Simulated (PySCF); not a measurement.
# C₂H₅F₃SSi: core binding energies at several levels of theory, part 2 of 4

PySCF 2.14.0. Atoms count from 0. The steps go on from the part before.

## (5) X-ray photoelectron lines: PBE0, X2C

The job: settings as JSON, then the geometry in Å.

```
{"job": {"kind": "xps", "xc": "PBE0"}, "charge": 0, "multiplicity": 1}
C     -1.619543     0.165718    -0.060681
C     -0.701221    -0.858577     0.571557
S      0.619982    -0.125083     1.631250
Si     1.914271     0.505588     0.122435
F      3.299624     0.962076     0.775382
F      1.365487     1.735010    -0.751528
F      2.196405    -0.660539    -0.942713
H     -2.078732     0.810508     0.702595
H     -1.079519     0.812894    -0.767198
H     -2.425475    -0.343849    -0.612143
H     -0.222739    -1.508920    -0.175169
H     -1.245700    -1.513895     1.267077
```

Method: delta-SCF UKS PBE0, pcX-2 on the ionised atom, pcseg-1 elsewhere, spin-free X2C.

Output:

```text
ground state, core basis on atom 0 (C), 162 functions
  cycle   1  E = -1067.61952089  |g| = 7.56e-01
  cycle   2  E = -1067.53009410  |g| = 1.08e+00
  cycle   3  E = -1067.72429762  |g| = 6.20e-02
  cycle   4  E = -1067.72508823  |g| = 2.25e-02
  cycle   5  E = -1067.72522590  |g| = 3.92e-03
  cycle   6  E = -1067.72522901  |g| = 5.92e-04
  cycle   7  E = -1067.72522952  |g| = 2.29e-04
  E(ground) = -1067.72451648 Eh
hole in C 1s of atom 0
  cycle   1  E = -1056.48883659  |g| = 1.51e+00
  cycle   2  E = -1056.15325831  |g| = 1.57e+00
  cycle   3  E = -1057.00905337  |g| = 2.54e-01
  cycle   4  E = -1057.03337707  |g| = 8.54e-02
  cycle   5  E = -1057.03725387  |g| = 2.49e-02
  cycle   6  E = -1057.03755554  |g| = 5.69e-03
  cycle   7  E = -1057.03757229  |g| = 2.38e-03
  cycle   8  E = -1057.03757619  |g| = 1.23e-03
  cycle   9  E = -1057.03757766  |g| = 5.00e-04
  cycle  10  E = -1057.03757721  |g| = 1.58e-04
  E(ion) = -1057.03683790 Eh   <S^2> = 0.7628   hole on atom = 1.000   binding energy = 290.827 eV
ground state, core basis on atom 1 (C), 162 functions
  cycle   1  E = -1067.72711539  |g| = 5.86e-02
  cycle   2  E = -1067.72709332  |g| = 1.78e-02
  cycle   3  E = -1067.72708984  |g| = 1.82e-02
  cycle   4  E = -1067.72717181  |g| = 1.45e-03
  cycle   5  E = -1067.72717210  |g| = 2.11e-04
  E(ground) = -1067.72643323 Eh
hole in C 1s of atom 1
  cycle   1  E = -1056.44161474  |g| = 1.52e+00
  cycle   2  E = -1055.79631253  |g| = 1.81e+00
  cycle   3  E = -1056.96126280  |g| = 3.18e-01
  cycle   4  E = -1057.00343231  |g| = 9.60e-02
  cycle   5  E = -1057.00792155  |g| = 3.20e-02
  cycle   6  E = -1057.00827388  |g| = 9.68e-03
  cycle   7  E = -1057.00831702  |g| = 2.36e-03
  cycle   8  E = -1057.00832360  |g| = 1.30e-03
  cycle   9  E = -1057.00832636  |g| = 5.11e-04
  cycle  10  E = -1057.00832675  |g| = 1.55e-04
  E(ion) = -1057.00757616 Eh   <S^2> = 0.7677   hole on atom = 1.000   binding energy = 291.675 eV
ground state, core basis on atom 2 (S), 173 functions
  cycle   1  E = -1067.86239949  |g| = 2.77e-01
  cycle   2  E = -1067.86246066  |g| = 3.37e-02
  cycle   3  E = -1067.86240269  |g| = 3.09e-02
  cycle   4  E = -1067.86260919  |g| = 6.49e-03
  cycle   5  E = -1067.86261859  |g| = 8.66e-04
  cycle   6  E = -1067.86261938  |g| = 1.35e-04
  E(ground) = -1067.86195413 Eh
hole in S 1s of atom 2
  cycle   1  E = -975.70427122  |g| = 5.13e+00
  cycle   2  E = -976.16375565  |g| = 2.05e+00
  cycle   3  E = -976.64689274  |g| = 7.57e-01
  cycle   4  E = -976.87804064  |g| = 2.70e-01
  cycle   5  E = -976.90686357  |g| = 8.87e-02
  cycle   6  E = -976.90963381  |g| = 1.49e-02
  cycle   7  E = -976.90971645  |g| = 6.33e-03
  cycle   8  E = -976.90973244  |g| = 1.18e-03
  cycle   9  E = -976.90973356  |g| = 3.34e-04
  E(ion) = -976.90910314 Eh   <S^2> = 0.7516   hole on atom = 1.000   binding energy = 2474.953 eV
hole in S 2p of atom 2
  cycle   1  E = -1061.19411949  |g| = 1.52e+00
  cycle   2  E = -1061.22085729  |g| = 1.15e+00
  cycle   3  E = -1061.59868939  |g| = 2.38e-01
  cycle   4  E = -1061.62097547  |g| = 1.08e-01
  cycle   5  E = -1061.62476613  |g| = 2.96e-02
  cycle   6  E = -1061.62514075  |g| = 5.51e-03
  cycle   7  E = -1061.62515538  |g| = 1.00e-03
  cycle   8  E = -1061.62515442  |g| = 5.24e-04
  cycle   9  E = -1061.62515450  |g| = 1.28e-04
  E(ion) = -1061.62455627 Eh   <S^2> = 0.7522   hole on atom = 1.001   binding energy = 169.728 eV
  2p3/2 = 169.425 eV   2p1/2 = 170.649 eV
ground state, core basis on atom 3 (Si), 173 functions
  cycle   1  E = -1067.82305037  |g| = 2.18e-01
  cycle   2  E = -1067.82324451  |g| = 6.29e-02
  cycle   3  E = -1067.82340271  |g| = 5.01e-02
  cycle   4  E = -1067.82388264  |g| = 8.79e-03
  cycle   5  E = -1067.82389596  |g| = 1.41e-03
  cycle   6  E = -1067.82389700  |g| = 8.87e-05
  E(ground) = -1067.82342971 Eh
hole in Si 1s of atom 3
  cycle   1  E = -998.84362255  |g| = 4.38e+00
  cycle   2  E = -998.89740188  |g| = 2.12e+00
  cycle   3  E = -999.39174992  |g| = 9.97e-01
  cycle   4  E = -999.86769956  |g| = 2.66e-01
  cycle   5  E = -999.89411688  |g| = 7.63e-02
  cycle   6  E = -999.89621752  |g| = 2.74e-02
  cycle   7  E = -999.89659227  |g| = 5.27e-03
  cycle   8  E = -999.89660485  |g| = 1.50e-03
  cycle   9  E = -999.89660640  |g| = 4.44e-04
  E(ion) = -999.89614640 Eh   <S^2> = 0.7517   hole on atom = 1.000   binding energy = 1848.396 eV
hole in Si 2p of atom 3
  cycle   1  E = -1063.46663715  |g| = 1.23e+00
  cycle   2  E = -1063.29072758  |g| = 1.17e+00
  cycle   3  E = -1063.70955661  |g| = 3.79e-01
  cycle   4  E = -1063.77839268  |g| = 6.15e-02
  cycle   5  E = -1063.77947663  |g| = 2.79e-02
  cycle   6  E = -1063.77980092  |g| = 7.30e-03
  cycle   7  E = -1063.77982854  |g| = 1.39e-03
  cycle   8  E = -1063.77982832  |g| = 6.57e-04
  cycle   9  E = -1063.77982839  |g| = 2.44e-04
  E(ion) = -1063.77935655 Eh   <S^2> = 0.7524   hole on atom = 1.003   binding energy = 110.045 eV
  2p3/2 = 109.869 eV   2p1/2 = 110.488 eV
ground state, core basis on atom 4 (F), 162 functions
  cycle   1  E = -1067.77895632  |g| = 1.14e-01
  cycle   2  E = -1067.77874089  |g| = 5.78e-02
  cycle   3  E = -1067.77890694  |g| = 4.90e-02
  cycle   4  E = -1067.77926554  |g| = 3.35e-03
  cycle   5  E = -1067.77926678  |g| = 6.38e-04
  cycle   6  E = -1067.77926646  |g| = 1.34e-04
  E(ground) = -1067.77890137 Eh
hole in F 1s of atom 4
  cycle   1  E = -1041.43067421  |g| = 2.60e+00
  cycle   2  E = -1041.56423287  |g| = 1.98e+00
  cycle   3  E = -1042.30580705  |g| = 2.75e-01
  cycle   4  E = -1042.31411003  |g| = 1.97e-01
  cycle   5  E = -1042.33141090  |g| = 1.53e-02
  cycle   6  E = -1042.33145604  |g| = 9.38e-03
  cycle   7  E = -1042.33150516  |g| = 1.48e-03
  cycle   8  E = -1042.33150661  |g| = 6.02e-04
  cycle   9  E = -1042.33150653  |g| = 2.26e-04
  E(ion) = -1042.33141606 Eh   <S^2> = 0.7550   hole on atom = 1.000   binding energy = 692.461 eV
```

It took 79 s on 1 thread of Arm Neoverse V1, shared host; peak memory 0.75 GiB.

The holes in one table. −ε is the ground-state orbital energy:

```tsv
hole	stands for	environment	ΔSCF (eV; 2p as the shell's mean)	−ε (eV)	⟨S²⟩
C1s on C0	C0	methyl carbon	290.83	278.8	0.763
C1s on C1	C1	sp3 CH2 bonded to S	291.67	280.1	0.768
S1s on S2	S2	sulfur bonded to C, Si	2474.95	2430.4	0.752
S2p on S2	S2	sulfur bonded to C, Si	169.83	162.1	0.752
Si1s on Si3	Si3	silicon bonded to 3 F, S	1848.40	1810.0	0.752
Si2p on Si3	Si3	silicon bonded to 3 F, S	110.08	102.6	0.752
F1s on F4	F4, F5, F6	fluorine bonded to Si	692.46	675.2	0.755
```

Each hole run stands for the others of its class of like atoms.

With the spin-orbit splitting: S2 2p3/2 169.42, 2p1/2 170.65 eV; Si3 2p3/2 109.87, 2p1/2 110.49 eV. The table gives each 2p level as the mean over the whole 2p shell (two parts 2p3/2, one part 2p1/2), which differs a little from the single hole in the log.

## (6) X-ray photoelectron lines: PBE, X2C

Settings changed since step 5:

```diff
@@ -1,2 +1,2 @@
-{"job": {"kind": "xps", "xc": "PBE0"}, "charge": 0, "multiplicity": 1}
+{"job": {"kind": "xps", "xc": "PBE"}, "charge": 0, "multiplicity": 1}
 C     -1.619543     0.165718    -0.060681
```

Level: delta-SCF UKS PBE, pcX-2 on the ionised atom, pcseg-1 elsewhere, spin-free X2C.

Output:

```text
ground state, core basis on atom 0 (C), 162 functions
  cycle   1  E = -1067.53132726  |g| = 8.38e-01
  cycle   2  E = -1067.21219636  |g| = 1.61e+00
  cycle   3  E = -1067.66264888  |g| = 1.18e-01
  cycle   4  E = -1067.66608336  |g| = 4.40e-02
  cycle   5  E = -1067.66655662  |g| = 1.05e-02
  cycle   6  E = -1067.66658639  |g| = 2.69e-03
  cycle   7  E = -1067.66659163  |g| = 1.06e-03
  cycle   8  E = -1067.66659087  |g| = 2.86e-04
  E(ground) = -1067.66567915 Eh
hole in C 1s of atom 0
  cycle   1  E = -1056.44346621  |g| = 1.52e+00
  cycle   2  E = -1055.41356726  |g| = 2.05e+00
  cycle   3  E = -1056.91427810  |g| = 3.95e-01
  cycle   4  E = -1056.94476147  |g| = 2.95e-01
  cycle   5  E = -1056.99254613  |g| = 5.81e-02
  cycle   6  E = -1056.99387135  |g| = 2.13e-02
  cycle   7  E = -1056.99404479  |g| = 6.32e-03
  cycle   8  E = -1056.99405603  |g| = 2.36e-03
  cycle   9  E = -1056.99405806  |g| = 5.82e-04
  cycle  10  E = -1056.99405827  |g| = 2.40e-04
  E(ion) = -1056.99311262 Eh   <S^2> = 0.7604   hole on atom = 1.000   binding energy = 290.415 eV
ground state, core basis on atom 1 (C), 162 functions
  cycle   1  E = -1067.66793247  |g| = 7.29e-02
  cycle   2  E = -1067.66778668  |g| = 2.93e-02
  cycle   3  E = -1067.66759403  |g| = 3.99e-02
  cycle   4  E = -1067.66800061  |g| = 3.22e-03
  cycle   5  E = -1067.66800583  |g| = 6.70e-04
  cycle   6  E = -1067.66800577  |g| = 2.04e-04
  E(ground) = -1067.66704875 Eh
hole in C 1s of atom 1
  cycle   1  E = -1056.39838431  |g| = 1.53e+00
  cycle   2  E = -1054.97783855  |g| = 2.27e+00
  cycle   3  E = -1056.87285360  |g| = 4.49e-01
  cycle   4  E = -1056.93271200  |g| = 2.89e-01
  cycle   5  E = -1056.96140969  |g| = 1.13e-01
  cycle   6  E = -1056.96583613  |g| = 2.14e-02
  cycle   7  E = -1056.96606894  |g| = 5.40e-03
  cycle   8  E = -1056.96607662  |g| = 2.83e-03
  cycle   9  E = -1056.96608133  |g| = 6.79e-04
  cycle  10  E = -1056.96608174  |g| = 3.08e-04
  E(ion) = -1056.96511246 Eh   <S^2> = 0.7637   hole on atom = 1.000   binding energy = 291.215 eV
ground state, core basis on atom 2 (S), 173 functions
  cycle   1  E = -1067.80433343  |g| = 3.54e-01
  cycle   2  E = -1067.80432923  |g| = 4.89e-02
  cycle   3  E = -1067.80397190  |g| = 5.41e-02
  cycle   4  E = -1067.80458079  |g| = 1.61e-02
  cycle   5  E = -1067.80464285  |g| = 2.91e-03
  cycle   6  E = -1067.80464485  |g| = 4.46e-04
  E(ground) = -1067.80377026 Eh
hole in S 1s of atom 2
  cycle   1  E = -975.69005922  |g| = 5.17e+00
  cycle   2  E = -975.44016191  |g| = 2.58e+00
  cycle   3  E = -975.76304682  |g| = 1.47e+00
  cycle   4  E = -976.80921213  |g| = 4.73e-01
  cycle   5  E = -976.87832671  |g| = 2.65e-01
  cycle   6  E = -976.90337388  |g| = 5.64e-02
  cycle   7  E = -976.90444644  |g| = 2.74e-02
  cycle   8  E = -976.90475238  |g| = 7.01e-03
  cycle   9  E = -976.90477003  |g| = 1.50e-03
  cycle  10  E = -976.90477119  |g| = 4.53e-04
  E(ion) = -976.90394380 Eh   <S^2> = 0.7512   hole on atom = 1.000   binding energy = 2473.510 eV
hole in S 2p of atom 2
  cycle   1  E = -1061.15134863  |g| = 1.53e+00
  cycle   2  E = -1060.70561377  |g| = 1.57e+00
  cycle   3  E = -1061.46807133  |g| = 4.91e-01
  cycle   4  E = -1061.57074213  |g| = 2.11e-01
  cycle   5  E = -1061.58207976  |g| = 8.68e-02
  cycle   6  E = -1061.58552546  |g| = 1.98e-02
  cycle   7  E = -1061.58570820  |g| = 2.89e-03
  cycle   8  E = -1061.58571137  |g| = 1.95e-03
  cycle   9  E = -1061.58571229  |g| = 4.38e-04
  E(ion) = -1061.58492841 Eh   <S^2> = 0.7513   hole on atom = 1.001   binding energy = 169.223 eV
  2p3/2 = 168.941 eV   2p1/2 = 170.180 eV
ground state, core basis on atom 3 (Si), 173 functions
  cycle   1  E = -1067.76224317  |g| = 2.78e-01
  cycle   2  E = -1067.76173063  |g| = 9.89e-02
  cycle   3  E = -1067.76118581  |g| = 1.04e-01
  cycle   4  E = -1067.76331694  |g| = 1.99e-02
  cycle   5  E = -1067.76337914  |g| = 3.85e-03
  cycle   6  E = -1067.76338374  |g| = 3.44e-04
  E(ground) = -1067.76282604 Eh
hole in Si 1s of atom 3
  cycle   1  E = -998.82657475  |g| = 4.42e+00
  cycle   2  E = -997.46927744  |g| = 2.91e+00
  cycle   3  E = -998.54279906  |g| = 1.47e+00
  cycle   4  E = -999.76227291  |g| = 5.45e-01
  cycle   5  E = -999.85175824  |g| = 2.91e-01
  cycle   6  E = -999.88580747  |g| = 1.10e-01
  cycle   7  E = -999.89107048  |g| = 3.34e-02
  cycle   8  E = -999.89167382  |g| = 1.30e-02
  cycle   9  E = -999.89174967  |g| = 2.98e-03
  cycle  10  E = -999.89175317  |g| = 1.51e-03
  cycle  11  E = -999.89175273  |g| = 3.54e-04
  E(ion) = -999.89120008 Eh   <S^2> = 0.7513   hole on atom = 1.000   binding energy = 1846.881 eV
hole in Si 2p of atom 3
  cycle   1  E = -1063.42458782  |g| = 1.25e+00
  cycle   2  E = -1062.56744099  |g| = 1.72e+00
  cycle   3  E = -1063.56201827  |g| = 5.54e-01
  cycle   4  E = -1063.73219713  |g| = 1.42e-01
  cycle   5  E = -1063.74136532  |g| = 6.15e-02
  cycle   6  E = -1063.74280770  |g| = 2.73e-02
  cycle   7  E = -1063.74310774  |g| = 5.22e-03
  cycle   8  E = -1063.74311485  |g| = 2.85e-03
  cycle   9  E = -1063.74311938  |g| = 7.54e-04
  cycle  10  E = -1063.74311976  |g| = 2.33e-04
  E(ion) = -1063.74254890 Eh   <S^2> = 0.7515   hole on atom = 1.002   binding energy = 109.397 eV
  2p3/2 = 109.221 eV   2p1/2 = 109.847 eV
ground state, core basis on atom 4 (F), 162 functions
  cycle   1  E = -1067.71889298  |g| = 1.44e-01
  cycle   2  E = -1067.71772470  |g| = 1.00e-01
  cycle   3  E = -1067.71804002  |g| = 9.33e-02
  cycle   4  E = -1067.71939565  |g| = 1.04e-02
  cycle   5  E = -1067.71942681  |g| = 1.86e-03
  cycle   6  E = -1067.71942315  |g| = 4.68e-04
  E(ground) = -1067.71896830 Eh
hole in F 1s of atom 4
  cycle   1  E = -1041.37859346  |g| = 2.62e+00
  cycle   2  E = -1040.90365726  |g| = 2.43e+00
  cycle   3  E = -1042.13404625  |g| = 5.46e-01
  cycle   4  E = -1042.14070191  |g| = 5.09e-01
  cycle   5  E = -1042.28428492  |g| = 4.38e-02
  cycle   6  E = -1042.28463082  |g| = 3.41e-02
  cycle   7  E = -1042.28507422  |g| = 7.69e-03
  cycle   8  E = -1042.28509442  |g| = 2.71e-03
  cycle   9  E = -1042.28509680  |g| = 6.42e-04
  cycle  10  E = -1042.28509814  |g| = 1.76e-04
  E(ion) = -1042.28499875 Eh   <S^2> = 0.7540   hole on atom = 1.000   binding energy = 692.094 eV
```

Wall time 34 s (1 thread of Arm Neoverse V1, shared host); peak memory 0.64 GiB.

Binding energies by hole, beside the orbital energy of the ground state; the difference holds orbital relaxation and, for a density functional, its self-interaction error:

```tsv
hole	stands for	environment	ΔSCF (eV; 2p as the shell's mean)	−ε (eV)	⟨S²⟩
C1s on C0	C0	methyl carbon	290.42	269.5	0.760
C1s on C1	C1	sp3 CH2 bonded to S	291.21	270.8	0.764
S1s on S2	S2	sulfur bonded to C, Si	2473.51	2403.5	0.751
S2p on S2	S2	sulfur bonded to C, Si	169.35	155.4	0.751
Si1s on Si3	Si3	silicon bonded to 3 F, S	1846.88	1786.6	0.751
Si2p on Si3	Si3	silicon bonded to 3 F, S	109.43	96.8	0.752
F1s on F4	F4, F5, F6	fluorine bonded to Si	692.09	661.1	0.754
```

Each hole run stands for the others of its class of like atoms.

With the spin-orbit splitting: S2 2p3/2 168.94, 2p1/2 170.18 eV; Si3 2p3/2 109.22, 2p1/2 109.85 eV. The table gives each 2p level as the mean over the whole 2p shell (two parts 2p3/2, one part 2p1/2), which differs a little from the single hole in the log.

## (7) Core-electron binding energies: HF, X2C

Settings changed since step 6:

```diff
@@ -1,2 +1,2 @@
-{"job": {"kind": "xps", "xc": "PBE"}, "charge": 0, "multiplicity": 1}
+{"job": {"kind": "xps", "xc": "HF"}, "charge": 0, "multiplicity": 1}
 C     -1.619543     0.165718    -0.060681
```

Level: delta-SCF UKS HF, pcX-2 on the ionised atom, pcseg-1 elsewhere, spin-free X2C.

Output:

```text
ground state, core basis on atom 0 (C), 162 functions
  cycle   1  E = -1065.17471432  |g| = 7.60e-01
  cycle   2  E = -1065.27667977  |g| = 4.23e-01
  cycle   3  E = -1065.30852658  |g| = 6.15e-02
  cycle   4  E = -1065.30975060  |g| = 1.46e-02
  cycle   5  E = -1065.30983974  |g| = 3.93e-03
  cycle   6  E = -1065.30984793  |g| = 1.35e-03
  cycle   7  E = -1065.30984932  |g| = 4.44e-04
  E(ground) = -1065.30984932 Eh
hole in C 1s of atom 0
  cycle   1  E = -1054.05886306  |g| = 1.49e+00
  cycle   2  E = -1054.42168989  |g| = 7.41e-01
  cycle   3  E = -1054.60177704  |g| = 1.00e-01
  cycle   4  E = -1054.60610549  |g| = 2.09e-02
  cycle   5  E = -1054.60669430  |g| = 1.33e-02
  cycle   6  E = -1054.60707104  |g| = 6.38e-03
  cycle   7  E = -1054.60716433  |g| = 2.16e-03
  cycle   8  E = -1054.60717248  |g| = 7.73e-04
  cycle   9  E = -1054.60717336  |g| = 3.18e-04
  E(ion) = -1054.60717336 Eh   <S^2> = 0.7855   hole on atom = 1.000   binding energy = 291.235 eV
ground state, core basis on atom 1 (C), 162 functions
  cycle   1  E = -1065.31297350  |g| = 2.73e-02
  cycle   2  E = -1065.31305800  |g| = 4.77e-03
  cycle   3  E = -1065.31306316  |g| = 2.07e-03
  cycle   4  E = -1065.31306430  |g| = 3.16e-04
  E(ground) = -1065.31306430 Eh
hole in C 1s of atom 1
  cycle   1  E = -1054.01167026  |g| = 1.50e+00
  cycle   2  E = -1054.30672927  |g| = 8.82e-01
  cycle   3  E = -1054.57201279  |g| = 1.28e-01
  cycle   4  E = -1054.57982448  |g| = 2.61e-02
  cycle   5  E = -1054.58070046  |g| = 1.63e-02
  cycle   6  E = -1054.58134428  |g| = 1.00e-02
  cycle   7  E = -1054.58163709  |g| = 5.27e-03
  cycle   8  E = -1054.58173036  |g| = 2.26e-03
  cycle   9  E = -1054.58174833  |g| = 1.15e-03
  cycle  10  E = -1054.58175325  |g| = 5.65e-04
  cycle  11  E = -1054.58175428  |g| = 2.71e-04
  E(ion) = -1054.58175428 Eh   <S^2> = 0.8111   hole on atom = 1.000   binding energy = 292.014 eV
ground state, core basis on atom 2 (S), 173 functions
  cycle   1  E = -1065.44763230  |g| = 9.92e-02
  cycle   2  E = -1065.44786007  |g| = 1.03e-02
  cycle   3  E = -1065.44787598  |g| = 3.94e-03
  cycle   4  E = -1065.44787994  |g| = 1.07e-03
  cycle   5  E = -1065.44788047  |g| = 3.39e-04
  E(ground) = -1065.44788047 Eh
hole in S 1s of atom 2
  cycle   1  E = -973.18110716  |g| = 5.05e+00
  cycle   2  E = -974.21577758  |g| = 1.14e+00
  cycle   3  E = -974.35470869  |g| = 1.34e-01
  cycle   4  E = -974.35978763  |g| = 3.15e-02
  cycle   5  E = -974.36017975  |g| = 7.43e-03
  cycle   6  E = -974.36021765  |g| = 3.05e-03
  cycle   7  E = -974.36022980  |g| = 1.41e-03
  cycle   8  E = -974.36023376  |g| = 7.14e-04
  cycle   9  E = -974.36023494  |g| = 3.37e-04
  E(ion) = -974.36023494 Eh   <S^2> = 0.7539   hole on atom = 1.000   binding energy = 2478.621 eV
hole in S 2p of atom 2
  cycle   1  E = -1058.78612987  |g| = 1.49e+00
  cycle   2  E = -1059.14845251  |g| = 5.45e-01
  cycle   3  E = -1059.20723143  |g| = 4.05e-02
  cycle   4  E = -1059.20813072  |g| = 2.00e-02
  cycle   5  E = -1059.20837222  |g| = 7.75e-03
  cycle   6  E = -1059.20846382  |g| = 3.99e-03
  cycle   7  E = -1059.20849724  |g| = 1.80e-03
  cycle   8  E = -1059.20850538  |g| = 7.86e-04
  cycle   9  E = -1059.20850679  |g| = 3.10e-04
  E(ion) = -1059.20850679 Eh   <S^2> = 0.7633   hole on atom = 1.001   binding energy = 169.782 eV
  2p3/2 = 169.370 eV   2p1/2 = 170.554 eV
ground state, core basis on atom 3 (Si), 173 functions
  cycle   1  E = -1065.41388463  |g| = 9.00e-02
  cycle   2  E = -1065.41472118  |g| = 1.74e-02
  cycle   3  E = -1065.41477540  |g| = 6.34e-03
  cycle   4  E = -1065.41478481  |g| = 1.79e-03
  cycle   5  E = -1065.41478594  |g| = 5.99e-04
  cycle   6  E = -1065.41478610  |g| = 1.32e-04
  E(ground) = -1065.41478610 Eh
hole in Si 1s of atom 3
  cycle   1  E = -996.32902915  |g| = 4.32e+00
  cycle   2  E = -997.20864675  |g| = 1.04e+00
  cycle   3  E = -997.33191812  |g| = 2.04e-01
  cycle   4  E = -997.34622669  |g| = 6.72e-02
  cycle   5  E = -997.34795960  |g| = 1.08e-02
  cycle   6  E = -997.34807418  |g| = 4.60e-03
  cycle   7  E = -997.34810670  |g| = 1.54e-03
  cycle   8  E = -997.34811194  |g| = 6.78e-04
  cycle   9  E = -997.34811297  |g| = 3.75e-04
  E(ion) = -997.34811297 Eh   <S^2> = 0.7537   hole on atom = 1.000   binding energy = 1852.189 eV
hole in Si 2p of atom 3
  cycle   1  E = -1061.05433387  |g| = 1.21e+00
  cycle   2  E = -1061.29586637  |g| = 4.70e-01
  cycle   3  E = -1061.34971118  |g| = 9.70e-02
  cycle   4  E = -1061.35339547  |g| = 2.68e-02
  cycle   5  E = -1061.35386858  |g| = 8.97e-03
  cycle   6  E = -1061.35396715  |g| = 4.11e-03
  cycle   7  E = -1061.35400047  |g| = 1.72e-03
  cycle   8  E = -1061.35400836  |g| = 8.70e-04
  cycle   9  E = -1061.35401065  |g| = 4.25e-04
  E(ion) = -1061.35401065 Eh   <S^2> = 0.7584   hole on atom = 1.002   binding energy = 110.499 eV
  2p3/2 = 110.319 eV   2p1/2 = 110.916 eV
ground state, core basis on atom 4 (F), 162 functions
  cycle   1  E = -1065.36834471  |g| = 4.26e-02
  cycle   2  E = -1065.36849670  |g| = 1.16e-02
  cycle   3  E = -1065.36851623  |g| = 5.57e-03
  cycle   4  E = -1065.36852129  |g| = 8.70e-04
  cycle   5  E = -1065.36852169  |g| = 2.48e-04
  E(ground) = -1065.36852169 Eh
hole in F 1s of atom 4
  cycle   1  E = -1039.02384871  |g| = 2.56e+00
  cycle   2  E = -1039.69564359  |g| = 1.15e+00
  cycle   3  E = -1039.90706971  |g| = 7.90e-02
  cycle   4  E = -1039.90866500  |g| = 2.01e-02
  cycle   5  E = -1039.90886353  |g| = 1.08e-02
  cycle   6  E = -1039.90893061  |g| = 3.04e-03
  cycle   7  E = -1039.90893705  |g| = 6.35e-04
  cycle   8  E = -1039.90893741  |g| = 2.67e-04
  E(ion) = -1039.90893741 Eh   <S^2> = 0.7606   hole on atom = 1.000   binding energy = 692.791 eV
```

Run time: 51 s. Hardware: 1 thread of Arm Neoverse V1, shared host; peak memory 0.68 GiB.

Binding energies by hole, beside the orbital energy of the ground state; the difference holds orbital relaxation and, for a density functional, its self-interaction error:

```tsv
hole	stands for	environment	ΔSCF (eV; 2p as the shell's mean)	−ε (eV)	⟨S²⟩
C1s on C0	C0	methyl carbon	291.23	306.2	0.785
C1s on C1	C1	sp3 CH2 bonded to S	292.01	307.5	0.811
S1s on S2	S2	sulfur bonded to C, Si	2478.62	2510.7	0.754
S2p on S2	S2	sulfur bonded to C, Si	169.76	181.3	0.763
Si1s on Si3	Si3	silicon bonded to 3 F, S	1852.19	1879.9	0.754
Si2p on Si3	Si3	silicon bonded to 3 F, S	110.52	118.7	0.758
F1s on F4	F4, F5, F6	fluorine bonded to Si	692.79	716.9	0.761
```

Each hole run stands for the others of its class of like atoms.

With the spin-orbit splitting: S2 2p3/2 169.37, 2p1/2 170.55 eV; Si3 2p3/2 110.32, 2p1/2 110.92 eV. The table gives each 2p level as the mean over the whole 2p shell (two parts 2p3/2, one part 2p1/2), which differs a little from the single hole in the log.

[end of part 2 of 4]
